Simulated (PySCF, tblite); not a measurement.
# C8H11N: changes of charge

Wanted: changes of charge for C8H11N (`Cc1ccc(C)c(N)c1`).

Computed with tblite 0.8.0 and PySCF 2.14.0 and routines of our own; the level stands in each step. Atoms count from 0.

## Step 1: The starting structure

20 atoms, charge 0, multiplicity 1; geometry from: start built from the parent or by distance geometry.

## Step 2: Relaxing the molecule with GFN2-xTB

What the job is given:

```
{"job": {"kind": "relax", "xc": "GFN2-xTB", "basis": "xTB"}, "charge": 0, "multiplicity": 1}
C      2.999300     0.718900    -0.040100
C      1.555100     0.223700    -0.034400
C      1.317800    -1.143900     0.077600
C      0.001000    -1.594000     0.075500
C     -1.013700    -0.677800     0.039900
C     -2.416200    -1.186900     0.043300
C     -0.786500     0.690100    -0.069000
N     -1.850600     1.631800    -0.121200
C      0.531600     1.109700    -0.078300
H      3.483400     0.255900    -0.875300
H      3.434700     0.407700     0.943100
H      3.017300     1.828500    -0.027400
H      2.087600    -1.851800     0.143000
H     -0.227900    -2.655500     0.153400
H     -2.460700    -2.171200     0.551000
H     -3.070800    -0.486000     0.663600
H     -2.751700    -1.211100    -1.004700
H     -2.575700     1.552200    -0.907800
H     -1.964700     2.386100     0.598800
H      0.680300     2.195000    -0.136900
```

Command:

```bash
> OMP_NUM_THREADS=1 python redox_run.py task.json out
```

One launch serves the whole session: the jobs run in the order shown.

Log:

```text
step      E/eV     max force
  0    -697.29066    2.542
  1    -697.57351    1.300
  2    -697.66119    0.905
  3    -697.70273    0.471
  4    -697.73398    0.466
  5    -697.75564    0.386
  6    -697.77983    0.355
  7    -697.79985    0.367
  8    -697.82093    0.340
  9    -697.83767    0.349
 10    -697.85319    0.363
 11    -697.87109    0.361
 12    -697.89418    0.449
 13    -697.92201    0.414
 14    -697.95039    0.392
 15    -697.97924    0.430
 16    -698.00896    0.477
 17    -698.03292    0.818
 18    -698.00212    1.694
 19    -698.07146    0.330
 20    -698.08102    0.197
 21    -698.09007    0.174
 22    -698.09918    0.275
 23    -698.10478    0.219
 24    -698.11380    0.147
 25    -698.11674    0.107
 26    -698.11812    0.097
 27    -698.11922    0.077
 28    -698.12052    0.097
 29    -698.12209    0.076
 30    -698.12355    0.087
 31    -698.12455    0.083
 32    -698.12531    0.063
 33    -698.12597    0.069
 34    -698.12657    0.057
 35    -698.12709    0.054
 36    -698.12754    0.053
 37    -698.12791    0.046
 38    -698.12821    0.038
 39    -698.12848    0.040
 40    -698.12882    0.046
 41    -698.12931    0.053
 42    -698.12991    0.066
 43    -698.13053    0.062
 44    -698.13120    0.067
 45    -698.13201    0.079
 46    -698.13302    0.088
 47    -698.13405    0.076
 48    -698.13490    0.063
 49    -698.13555    0.070
 50    -698.13620    0.078
 51    -698.13684    0.068
 52    -698.13738    0.064
 53    -698.13777    0.059
 54    -698.13814    0.055
 55    -698.13855    0.055
 56    -698.13943    0.064
 57    -698.13980    0.046
 58    -698.14034    0.041
 59    -698.14063    0.038
 60    -698.14085    0.036
 61    -698.14099    0.024
 62    -698.14109    0.021
 63    -698.14116    0.017
 64    -698.14122    0.020
 65    -698.14128    0.018
 66    -698.14133    0.018
 67    -698.14139    0.019
 68    -698.14146    0.019
 69    -698.14154    0.025
 70    -698.14163    0.022
 71    -698.14170    0.017
 72    -698.14175    0.014
 73    -698.14179    0.016
 74    -698.14184    0.019
 75    -698.14189    0.014
 76    -698.14192    0.009
```

Relaxation path: (not every step is listed)

```tsv
step	energy from step 0 (eV)	largest force (eV/Å)
0	0.0000	2.5418
1	-0.2829	1.2999
2	-0.3705	0.9054
3	-0.4121	0.4709
4	-0.4433	0.4661
5	-0.4650	0.3855
6	-0.4892	0.3546
7	-0.5092	0.3667
8	-0.5303	0.3399
14	-0.6597	0.3920
20	-0.7904	0.1972
26	-0.8275	0.0974
32	-0.8347	0.0626
38	-0.8375	0.0379
44	-0.8405	0.0671
50	-0.8455	0.0775
56	-0.8488	0.0636
62	-0.8504	0.0209
68	-0.8508	0.0193
71	-0.8510	0.0173
72	-0.8511	0.0142
73	-0.8511	0.0163
74	-0.8512	0.0189
75	-0.8512	0.0139
76	-0.8513	0.0087
```

Distances of close pairs at the start and the end, largest changes first:

```tsv
bond	before (Å)	after (Å)	change (Å)
N7–H17	1.073	1.007	-0.066
C5–H15	1.142	1.090	-0.052
N7–H18	1.049	1.008	-0.041
C6–N7	1.422	1.387	-0.035
C2–H12	1.048	1.080	+0.032
C0–H10	1.119	1.090	-0.030
C1–C8	1.354	1.384	+0.030
C0–C1	1.527	1.500	-0.027
```

The final coordinates are the input of the step that follows.

## Step 3: Vibrational analysis with GFN2-xTB

What the job is given:

```
{"job": {"kind": "ir", "xc": "GFN2-xTB", "basis": "xTB"}, "charge": 0, "multiplicity": 1}
C      2.991111     0.736888     0.040144
C      1.574972     0.243761     0.027590
C      1.303884    -1.118053     0.069071
C     -0.004047    -1.566917     0.071088
C     -1.073814    -0.688347     0.029839
C     -2.488125    -1.191159     0.056339
C     -0.808169     0.686568    -0.029046
N     -1.842953     1.609492    -0.013985
C      0.512943     1.129492    -0.027208
H      3.545242     0.323776    -0.801912
H      3.493095     0.423518     0.955108
H      3.026222     1.821906    -0.019228
H      2.118289    -1.826590     0.104595
H     -0.200665    -2.629419     0.107732
H     -2.502839    -2.271755     0.172233
H     -3.036467    -0.746653     0.886820
H     -3.012115    -0.942387    -0.868928
H     -2.721918     1.293600    -0.390880
H     -1.588339     2.539494    -0.308078
H      0.703396     2.194143    -0.067366
```

Log:

```text
mode    cm-1     km/mol
  1      11.7      0.48
  2     121.8      0.37
  3     163.3      1.87
  4     212.0      2.37
  5     281.9      2.15
  6     288.8      0.96
  7     312.9      1.73
  8     352.6     19.83
  9     420.1     10.20
 10     430.3      0.48
 11     467.2      0.31
 12     539.3     42.31
 13     548.2      0.90
 14     609.1    265.62
 15     667.7     56.83
 16     726.8      5.22
 17     790.2      0.82
 18     809.2     19.56
 19     862.8      1.61
 20     909.6      0.35
 21     969.1      0.56
 22    1002.2     10.99
 23    1018.2      0.97
 24    1031.3      0.42
 25    1033.4     14.21
 26    1056.7     17.76
 27    1154.7     14.19
 28    1201.8     26.87
 29    1219.7     15.62
 30    1276.5      0.11
 31    1329.8     48.32
 32    1342.4      6.96
 33    1403.0      1.09
 34    1404.3      5.24
 35    1435.6     11.60
 36    1484.2      3.19
 37    1486.4      1.45
 38    1490.6      3.14
 39    1498.6     31.73
 40    1509.1      8.56
 41    1522.7    113.97
 42    1585.8     34.27
 43    1618.4     80.68
 44    2971.4     45.87
 45    3003.0     30.83
 46    3004.4     30.63
 47    3015.4     29.99
 48    3040.3     18.82
 49    3045.4     21.72
 50    3054.9     70.98
 51    3065.9     38.02
 52    3083.6     63.85
 53    3454.6      1.55
 54    3505.4      0.86
ZPE 441.684  H(298)-E 468.997  G(298)-E 352.496 kJ/mol  S 390.75 J/(mol K)
```

The strongest bands and the atoms that carry them (share of the mass-weighted mode):

```tsv
cm⁻¹	km/mol	atoms
609	265.6	H18 32 %, H17 24 %, N7 16 %
668	56.8	C6 37 %, C4 17 %
1330	48.3	C6 17 %, C3 17 %, C1 15 %, C2 14 %
1523	114.0	H17 19 %, H18 16 %, C6 12 %, N7 11 %
1618	80.7	C8 26 %, C3 23 %, C1 13 %, C6 12 %
2971	45.9	H16 89 %
3055	71.0	H19 89 %
3084	63.9	H12 78 %, H13 14 %
```

## Step 4: Geometry optimisation at PBE0-D3(BJ)/def2-SVP

Settings changed since step 3:

```diff
@@ -1,2 +1,2 @@
-{"job": {"kind": "ir", "xc": "GFN2-xTB", "basis": "xTB"}, "charge": 0, "multiplicity": 1}
+{"job": {"xc": "PBE0", "basis": "def2-SVP", "d3": "d3bj", "grid": 1, "kind": "geom"}, "charge": 0, "multiplicity": 1}
 C      2.991111     0.736888     0.040144
```

Log:

```text
step   0  E = -365.55990779  max force = 0.011313
step   1  E = -365.56169531  max force = 0.002060
step   2  E = -365.56171776  max force = 0.000195
step   3  E = -365.56171840  max force = 0.000102
optimisation converged
```

It took 59 s on 1 thread of Intel Xeon Platinum 8488C, shared host; peak memory 0.78 GiB.

Step by step:

```tsv
step	energy from step 0 (eV)	largest force component (eV/Å)
0	0.0000	0.5817
1	-0.0486	0.1059
2	-0.0493	0.0100
3	-0.0493	0.0052
```

Close pairs (by a distance rule), those that changed most:

```tsv
bond	before (Å)	after (Å)	change (Å)
C5–H15	1.090	1.103	+0.014
C5–H16	1.092	1.106	+0.014
C3–H13	1.081	1.094	+0.013
C2–H12	1.080	1.093	+0.013
C8–H19	1.082	1.095	+0.012
C0–H9	1.089	1.102	+0.012
C0–H10	1.090	1.102	+0.012
C0–H11	1.087	1.099	+0.012
```

The next job starts from the end point, and lists it.

```tsv
at the end point	value
point group (found at 0.08 Å tolerance)	C1
rotational constants (GHz, main isotopes)	3.039, 1.295, 0.919
dipole moment (D)	1.73
```

## Step 5: Single point (C8H11N): wB97X-D3(BJ)/ma-def2-SVP

Geometry: PBE0-D3(BJ)/def2-SVP.

What the job is given:

```
{"job": {"kind": "sp", "xc": "wB97X", "basis": "ma-def2-SVP", "d3": "d3bj", "grid": 2}, "charge": 0, "multiplicity": 1}
C      3.007062     0.743612     0.034907
C      1.590668     0.243372     0.032843
C      1.317311    -1.128216     0.091079
C     -0.000708    -1.574307     0.092906
C     -1.082942    -0.694948     0.037519
C     -2.499974    -1.183333     0.058741
C     -0.814199     0.689047    -0.028220
N     -1.856158     1.600089    -0.039339
C      0.517813     1.131671    -0.028531
H      3.577726     0.329072    -0.811358
H      3.533255     0.443165     0.955126
H      3.050666     1.839729    -0.033880
H      2.138467    -1.848005     0.136559
H     -0.205019    -2.647987     0.142040
H     -2.542289    -2.275815     0.165345
H     -3.067023    -0.739386     0.894822
H     -3.041975    -0.926568    -0.870024
H     -2.733236     1.274413    -0.423698
H     -1.619334     2.535268    -0.343269
H      0.715007     2.207405    -0.075832
```

Log:

```text
coarse grid: 16576 points
cycle   1  E = -366.0998172814  dE =  1.794e+00  |g| = 3.327e-01  |ddm| = 1.473e+01
cycle   2  E = -366.1303421515  dE = -3.052e-02  |g| = 1.758e-01  |ddm| = 3.242e+00
cycle   3  E = -366.1370611024  dE = -6.719e-03  |g| = 5.677e-02  |ddm| = 8.162e-01
cycle   4  E = -366.1378895398  dE = -8.284e-04  |g| = 1.974e-02  |ddm| = 2.565e-01
cycle   5  E = -366.1379922540  dE = -1.027e-04  |g| = 3.920e-03  |ddm| = 9.129e-02
cycle   6  E = -366.1379976144  dE = -5.360e-06  |g| = 1.380e-03  |ddm| = 4.455e-02
final grid: 159752 points
cycle   7  E = -366.1736870042  dE = -2.407e-05  |g| = 2.718e-03  |ddm| = 2.465e-01
cycle   8  E = -366.1736879886  dE = -9.844e-07  |g| = 2.169e-03  |ddm| = 3.376e-02
cycle   9  E = -366.1736890162  dE = -1.028e-06  |g| = 3.087e-04  |ddm| = 7.189e-03
cycle  10  E = -366.1736890461  dE = -2.991e-08  |g| = 1.840e-04  |ddm| = 2.613e-03
cycle  11  E = -366.1736890572  dE = -1.104e-08  |g| = 3.431e-05  |ddm| = 1.714e-03
cycle  12  E = -366.1736890582  dE = -1.077e-09  |g| = 2.226e-05  |ddm| = 8.503e-04
converged SCF energy = -366.1736890582
```

Run time: 22 s. Hardware: 1 thread of Intel Xeon Platinum 8488C, shared host; peak memory 1.1 GiB.

## Step 6: Single point (C₈H₁₁N+ (doublet)): wB97X-D3(BJ)/ma-def2-SVP

Geometry: PBE0-D3(BJ)/def2-SVP, that of another charge or spin state.

Settings changed since step 5:

```diff
@@ -1,2 +1,2 @@
-{"job": {"kind": "sp", "xc": "wB97X", "basis": "ma-def2-SVP", "d3": "d3bj", "grid": 2}, "charge": 0, "multiplicity": 1}
+{"job": {"kind": "sp", "xc": "wB97X", "basis": "ma-def2-SVP", "d3": "d3bj", "grid": 2}, "charge": 1, "multiplicity": 2}
 C      3.007062     0.743612     0.034907
```

Log:

```text
final grid: 159752 points
cycle   1  E = -365.8780343718  dE = -2.223e-02  |g| = 1.632e-01  |ddm| = 1.403e+00
cycle   2  E = -365.8842945748  dE = -6.260e-03  |g| = 1.248e-01  |ddm| = 1.075e+00
cycle   3  E = -365.8918552412  dE = -7.561e-03  |g| = 1.739e-02  |ddm| = 3.958e-01
cycle   4  E = -365.8921132525  dE = -2.580e-04  |g| = 7.956e-03  |ddm| = 5.242e-02
cycle   5  E = -365.8922830604  dE = -1.698e-04  |g| = 4.033e-03  |ddm| = 5.327e-02
cycle   6  E = -365.8923327975  dE = -4.974e-05  |g| = 2.213e-03  |ddm| = 2.514e-02
cycle   7  E = -365.8923554620  dE = -2.266e-05  |g| = 1.067e-03  |ddm| = 1.996e-02
cycle   8  E = -365.8923607501  dE = -5.288e-06  |g| = 5.854e-04  |ddm| = 8.642e-03
cycle   9  E = -365.8923620064  dE = -1.256e-06  |g| = 2.393e-04  |ddm| = 4.580e-03
cycle  10  E = -365.8923622041  dE = -1.977e-07  |g| = 1.365e-04  |ddm| = 1.791e-03
cycle  11  E = -365.8923622419  dE = -3.779e-08  |g| = 6.508e-05  |ddm| = 7.304e-04
cycle  12  E = -365.8923622572  dE = -1.529e-08  |g| = 4.178e-05  |ddm| = 4.037e-04
cycle  13  E = -365.8923622676  dE = -1.041e-08  |g| = 3.386e-05  |ddm| = 3.666e-04
cycle  14  E = -365.8923622735  dE = -5.940e-09  |g| = 2.507e-05  |ddm| = 2.488e-04
converged SCF energy = -365.8923622735
```

Wall time 45 s (1 thread of Intel Xeon Platinum 8488C, shared host); peak memory 1.3 GiB.

## Step 7: Relaxing the molecule with GFN2-xTB

This step treats C8H11N+ (doublet), labelled `C[C]1C=C(N)C(C)=C[CH+]1` (the label fixes atoms and charge, not where charge and spin sit).

What the job is given:

```
{"job": {"kind": "relax", "xc": "GFN2-xTB", "basis": "xTB"}, "charge": 1, "multiplicity": 2}
C      3.023300     0.737500     0.029600
C      1.579900     0.252000     0.009800
C      1.334800    -1.135800     0.094300
C     -0.003200    -1.559700     0.072300
C     -1.086200    -0.698800     0.048900
C     -2.511000    -1.185100     0.050000
C     -0.813800     0.694900    -0.039200
N     -1.844700     1.609100    -0.034300
C      0.526800     1.124800    -0.029800
H      3.568400     0.326400    -0.806100
H      3.526300     0.439200     0.948300
H      3.042200     1.833000    -0.034000
H      2.127300    -1.845700     0.153200
H     -0.197600    -2.649900     0.133200
H     -2.549800    -2.258900     0.165900
H     -3.073400    -0.737500     0.915800
H     -3.040800    -0.920400    -0.867000
H     -2.736800     1.263000    -0.427200
H     -1.621400     2.541100    -0.334900
H      0.724300     2.210300    -0.067000
```

Log:

```text
step      E/eV     max force
  0    -685.73404    1.980
  1    -685.88072    1.152
  2    -685.91777    0.843
  3    -685.96162    0.648
  4    -685.98923    0.382
  5    -686.00215    0.307
  6    -686.01075    0.235
  7    -686.01607    0.165
  8    -686.01856    0.105
  9    -686.02013    0.105
 10    -686.02175    0.102
 11    -686.02316    0.099
 12    -686.02421    0.088
 13    -686.02499    0.059
 14    -686.02574    0.087
 15    -686.02653    0.083
 16    -686.02726    0.056
 17    -686.02779    0.058
 18    -686.02818    0.050
 19    -686.02855    0.041
 20    -686.02894    0.047
 21    -686.02936    0.061
 22    -686.02979    0.060
 23    -686.03018    0.048
 24    -686.03051    0.036
 25    -686.03077    0.039
 26    -686.03098    0.037
 27    -686.03119    0.037
 28    -686.03138    0.031
 29    -686.03153    0.029
 30    -686.03163    0.027
 31    -686.03172    0.022
 32    -686.03181    0.028
 33    -686.03189    0.024
 34    -686.03196    0.021
 35    -686.03201    0.018
 36    -686.03207    0.020
 37    -686.03214    0.021
 38    -686.03221    0.019
 39    -686.03227    0.015
 40    -686.03231    0.015
 41    -686.03236    0.016
 42    -686.03240    0.015
 43    -686.03243    0.011
 44    -686.03245    0.012
 45    -686.03247    0.011
 46    -686.03249    0.010
```

The steps of the relaxation: (not every step is listed)

```tsv
step	energy from step 0 (eV)	largest force (eV/Å)
0	0.0000	1.9805
1	-0.1467	1.1515
2	-0.1837	0.8432
3	-0.2276	0.6477
4	-0.2552	0.3818
5	-0.2681	0.3072
6	-0.2767	0.2348
7	-0.2820	0.1648
8	-0.2845	0.1048
11	-0.2891	0.0991
14	-0.2917	0.0871
17	-0.2937	0.0576
20	-0.2949	0.0474
23	-0.2961	0.0483
26	-0.2969	0.0373
29	-0.2975	0.0291
32	-0.2978	0.0277
35	-0.2980	0.0184
38	-0.2982	0.0193
41	-0.2983	0.0164
42	-0.2984	0.0145
43	-0.2984	0.0112
44	-0.2984	0.0120
45	-0.2984	0.0112
46	-0.2985	0.0099
```

Close pairs (by a distance rule), those that changed most:

```tsv
bond	before (Å)	after (Å)	change (Å)
C6–N7	1.378	1.333	-0.045
C0–C1	1.523	1.482	-0.041
C5–H15	1.125	1.092	-0.034
C3–H13	1.109	1.079	-0.030
N7–H17	1.034	1.009	-0.026
C4–C5	1.506	1.481	-0.025
C8–H19	1.104	1.080	-0.024
C4–C6	1.423	1.446	+0.023
```

The next job starts from the end point, and lists it.

(Continued in part 2 of 4.)
